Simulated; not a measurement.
# AlGeH7Si: atomisation energy

How much energy holds AlGeH7Si together? Aim: an atomisation energy, for AlGeH7Si, run from a script.

Computed with an electronic-structure code, driven from Python. Level of theory: r2SCAN0/6-31G*.

## Step 1: The system

Bond lengths: Al1–Si2 2.310 Å, Si2–Ge3 2.294 Å, Al1–H4 1.547 Å, Al1–H5 1.660 Å, Si2–H6 1.486 Å, Si2–H7 1.482 Å, Ge3–H8 1.622 Å, Ge3–H9 1.579 Å, Ge3–H10 1.525 Å. Angles (14 of 15 angles, heavy atoms first): Al1–Si2–Ge3 107.4°, Al1–Si2–H6 110.5°, Al1–Si2–H7 110.8°, Ge3–Si2–H6 110.3°, Ge3–Si2–H7 109.2°, Si2–Al1–H4 117.9°, Si2–Al1–H5 116.8°, Si2–Ge3–H8 108.4°, Si2–Ge3–H9 110.2°, Si2–Ge3–H10 111.2°, H6–Si2–H7 108.6°, H4–Al1–H5 113.0°, H8–Ge3–H9 107.7°, H8–Ge3–H10 108.5°.

Input file algeh7si.xyz:

```xyz
10

Al   -1.88030    0.54270   -0.69200
Si    0.37180    0.80410   -0.24850
Ge    1.06150   -1.05080    0.91100
H    -2.34160   -0.78910   -1.33010
H    -2.68090    1.86390   -1.29970
H     0.60590    2.03120    0.55650
H     1.14640    0.90910   -1.50800
H     2.64750   -0.90250    1.21910
H     0.30950   -1.13830    2.29720
H     0.84320   -2.32160    0.09750
```

## Step 2: The code

algeh7si.py

```python
"""Energy to split AlGeH7Si into its atoms."""

from collections import Counter

import dft as az


def total_energy(molecule, charge=0, unpaired=0):
    calc = molecule.calculation().basis(gaussian="6-31G*").functional("r2scan0")
    if charge:
        calc = calc.charge(charge)
    if unpaired:
        calc = calc.spin("collinear", total=unpaired)
    return calc.run(threads=1, backend="cpu").report["free_energy_ev"]


def main() -> None:
    molecule = az.Crystal.molecule_from_extxyz("algeh7si.xyz")

    # Hund ground states
    unpaired = {"Al": 1, "Si": 2, "Ge": 2, "H": 1}
    counts = Counter(site.symbol for site in molecule.cartesian_sites)
    atom_energy = {s: total_energy(az.Crystal.molecule().atom(s, (0, 0, 0)), 0, unpaired[s]) for s in counts}
    whole = total_energy(molecule, 0, 0)
    for s, e in atom_energy.items():
        print(f"{s:2s} x{counts[s]}  {e:14.5f} eV")
    print(f"AlGeH7Si: {whole:.5f} eV")
    split = sum(counts[s] * e for s, e in atom_energy.items()) - whole
    print(f"atomisation energy (no zero-point term): {23.060548 * split:.1f} kcal/mol, {split / sum(counts.values()):.3f} eV an atom")


if __name__ == "__main__":
    main()
```

## Step 3: What the engine is handed

The package turns the script's settings into the engine's input (first run):

```yaml
crystal:
  periodic: [false, false, false]
  atoms:
    - { symbol: Al, position_ang: [0.0, 0.0, 0.0] }
basis:
  gaussian:
    orbitals: "6-31G*"
hamiltonian:
  xc: r2scan0
magnetization:
  spin_polarized: true
  initial_magnetization: 1.0
```

## Step 4: The run

On the command line:

```sh
python algeh7si.py
```

Log:

```text
Al x1     -6593.60203 eV
Si x1     -7872.81705 eV
Ge x1    -56507.38770 eV
H  x7       -13.55743 eV
AlGeH7Si: -71094.36901 eV
atomisation energy (no zero-point term): 591.7 kcal/mol, 2.566 eV an atom
```

Wall time 12 s (1 thread of Arm Neoverse V1, shared host); peak memory 0.26 GiB.

## Step 5: Inputs of later runs

The engine's inputs for some of the other runs:

Run 2, against run 1:

```diff
@@ -4 +4 @@
-    - { symbol: Al, position_ang: [0.0, 0.0, 0.0] }
+    - { symbol: Si, position_ang: [0.0, 0.0, 0.0] }
@@ -12 +12 @@
-  initial_magnetization: 1.0
+  initial_magnetization: 2.0
```

Run 3, against run 1:

```diff
@@ -4 +4 @@
-    - { symbol: Al, position_ang: [0.0, 0.0, 0.0] }
+    - { symbol: Ge, position_ang: [0.0, 0.0, 0.0] }
@@ -12 +12 @@
-  initial_magnetization: 1.0
+  initial_magnetization: 2.0
```

Run 5, against run 1:

```diff
@@ -4 +4,10 @@
-    - { symbol: Al, position_ang: [0.0, 0.0, 0.0] }
+    - { symbol: Al, position_ang: [-1.8803, 0.5427, -0.692] }
+    - { symbol: Si, position_ang: [0.3718, 0.8041, -0.2485] }
+    - { symbol: Ge, position_ang: [1.0615, -1.0508, 0.911] }
+    - { symbol: H, position_ang: [-2.3416, -0.7891, -1.3301] }
+    - { symbol: H, position_ang: [-2.6809, 1.8639, -1.2997] }
+    - { symbol: H, position_ang: [0.6059, 2.0312, 0.5565] }
+    - { symbol: H, position_ang: [1.1464, 0.9091, -1.508] }
+    - { symbol: H, position_ang: [2.6475, -0.9025, 1.2191] }
+    - { symbol: H, position_ang: [0.3095, -1.1383, 2.2972] }
+    - { symbol: H, position_ang: [0.8432, -2.3216, 0.0975] }
@@ -10,3 +18,0 @@
-magnetization:
-  spin_polarized: true
-  initial_magnetization: 1.0
```

## Step 6: What each run gave

The 5 runs, in the order started:

```csv
run,system,unpaired or total moment,energy (eV),<S²>,SCF cycles,CPU time (s)
1,Al,1,-6593.6020,0.76,12,0.74
2,Si,2,-7872.8170,2.00,12,0.68
3,Ge,2,-56507.3877,2.00,13,1.3
4,H,1,-13.5574,0.75,8,0.29
5,AlGeH7Si,not set,-71094.3690,0.00,15,8.9
```

Totals carry meaning only in balanced differences at one level of theory.

## Step 7: What came out

```
                         quantity           value
atomisation energy, no zero point  591.7 kcal/mol
                    runs compared               5
```

In words: Zero-point motion and spin-orbit terms of the atoms are left out, and both would lower it. 591.7 kcal/mol from the electronic energies, without the zero-point term. The geometry is a force-field or estimated start, not a minimum of this method, and the basis set is short of its limit. All parts are taken at fixed geometry, without zero-point energy.
